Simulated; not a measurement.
# Ga₂HCl (triplet): inputs that go wrong at a displaced geometry (v2)

4 inputs are run for Ga₂HCl (triplet) as typed; the log has to tell whether the result can be used and what must change.

The runs use an electronic-structure code, Gaussian basis; the settings change from run to run.

26 further runs of the same task are left out: 8 that didn't finish, 18 set aside as unsound or not needed.

### 1 The geometry

The geometry is a PBE0/def2-TZVP stationary point (not a proven minimum) with its atoms shifted at random (size 0.100 Å). No spin-orbit coupling is included. 

4 atoms, charge 0, spin multiplicity 3.

Atoms are counted from 1 here; the program's logs count them from 0.

Bond lengths: Cl1–Ga2 2.166 Å, Ga2–Ga3 2.503 Å, Ga2–H4 1.490 Å. Angles: Cl1–Ga2–Ga3 110.2°, Cl1–Ga2–H4 120.2°, Ga3–Ga2–H4 128.0°.

### 2 Attempt 1

Contents of in.yaml:

```yaml
crystal:
  periodic: [false, false, false]
  atoms:
    - {symbol: Cl, position_ang: [0.100360, -0.833847, 2.111969]}
    - {symbol: Ga, position_ang: [-0.064514, 0.706534, 0.598400]}
    - {symbol: Ga, position_ang: [0.012106, -0.313495, -1.686286]}
    - {symbol: H, position_ang: [0.095215, 2.141504, 0.967358]}
basis:
  gaussian: {orbitals: cc-pVDZ}
magnetization: {spin_polarized: false, initial_magnetization: 2}
correlation: {method: fic_mrcisd_q, electrons: outside_noble_gas, active_space: {window: {electrons: 4, orbitals: 4}, states: [{multiplicity: 3, weights: [1, 1]}], root: 2}}
```

Command:

```
dft run in.yaml --threads 1 --pin off --events-out ev --progress --plain --max-ram 2393MiB
```

What it wrote:

```text
Error: the active space averages no state 2, counted from zero
```

Wall time 0.03 s (1 thread of Arm Neoverse V2, shared host).

Diagnosis: The run was refused. The root asked for lies beyond the states averaged. To mend it, average more states or name a lower root.

### 3 Attempt 2

Contents of in.yaml:

```yaml
crystal:
  periodic: [false, false, false]
  atoms:
    - {symbol: Cl, position_ang: [0.100360, -0.833847, 2.111969]}
    - {symbol: Ga, position_ang: [-0.064514, 0.706534, 0.598400]}
    - {symbol: Ga, position_ang: [0.012106, -0.313495, -1.686286]}
    - {symbol: H, position_ang: [0.095215, 2.141504, 0.967358]}
basis:
  gaussian: {orbitals: cc-pVDZ}
magnetization: {spin_polarized: false, initial_magnetization: 2}
correlation: {active_space: {window: {electrons: 4, orbitals: 4}, states: [{multiplicity: 3, weights: [1, 1]}], root: 2}}
accuracy: high
```

The command is unchanged.

What it wrote:

```text
Error: the active space averages no state 2, counted from zero
```

It took 0.03 s on 1 thread of Arm Neoverse V2, shared host.

What is wrong: The run was refused. The root asked for lies beyond the states averaged. Cure: average more states or name a lower root.

### 4 Attempt 3

Contents of in.yaml:

```yaml
crystal:
  periodic: [false, false, false]
  atoms:
    - {symbol: Cl, position_ang: [0.100360, -0.833847, 2.111969]}
    - {symbol: Ga, position_ang: [-0.064514, 0.706534, 0.598400]}
    - {symbol: Ga, position_ang: [0.012106, -0.313495, -1.686286]}
    - {symbol: H, position_ang: [0.095215, 2.141504, 0.967358]}
basis:
  gaussian: {orbitals: cc-pVDZ}
magnetization: {spin_polarized: false, initial_magnetization: 2}
correlation: {method: sc_nevpt2, electrons: outside_noble_gas, active_space: {window: {electrons: 4, orbitals: 4}, places: [1, 2]}}
accuracy: high
```

Same command.

What it wrote:

```text
Error: invalid value for `correlation.active_space`: name one of window, places and ras
```

Wall time 0.03 s (1 thread of Arm Neoverse V2, shared host).

Diagnosis: The run was refused. The active space is defined twice. Fix: keep one definition.

### 5 Attempt 4

Contents of in.yaml:

```yaml
crystal:
  periodic: [false, false, false]
  atoms:
    - {symbol: Cl, position_ang: [0.100360, -0.833847, 2.111969]}
    - {symbol: Ga, position_ang: [-0.064514, 0.706534, 0.598400]}
    - {symbol: Ga, position_ang: [0.012106, -0.313495, -1.686286]}
    - {symbol: H, position_ang: [0.095215, 2.141504, 0.967358]}
basis:
  gaussian: {orbitals: cc-pVDZ}
magnetization: {spin_polarized: false, initial_magnetization: 2}
correlation: {method: sc_nevpt2, electrons: outside_noble_gas}
accuracy: high
```

Same command.

What it wrote:

```text
Error: this correlation method needs an active space: name one as the reference
```

Wall time 0.03 s (1 thread of Arm Neoverse V2, shared host).

What is wrong: The run was refused. This method needs an active space and has none. Cure: add an active_space block.

### 6 How the runs ended

```tsv
attempt	level	ended	cause	time
1	MRCISD+Q(4,4)/cc-pVDZ	refused	the root asked for lies beyond the states averaged	0.03 s
2	CASSCF(4,4)/cc-pVDZ	refused	the root asked for lies beyond the states averaged	0.03 s
3	NEVPT2(4,4)/cc-pVDZ	refused	the active space is defined twice	0.03 s
4	'sc_nevpt2'/cc-pVDZ	refused	this method needs an active space and has none	0.03 s
```

4 refused.
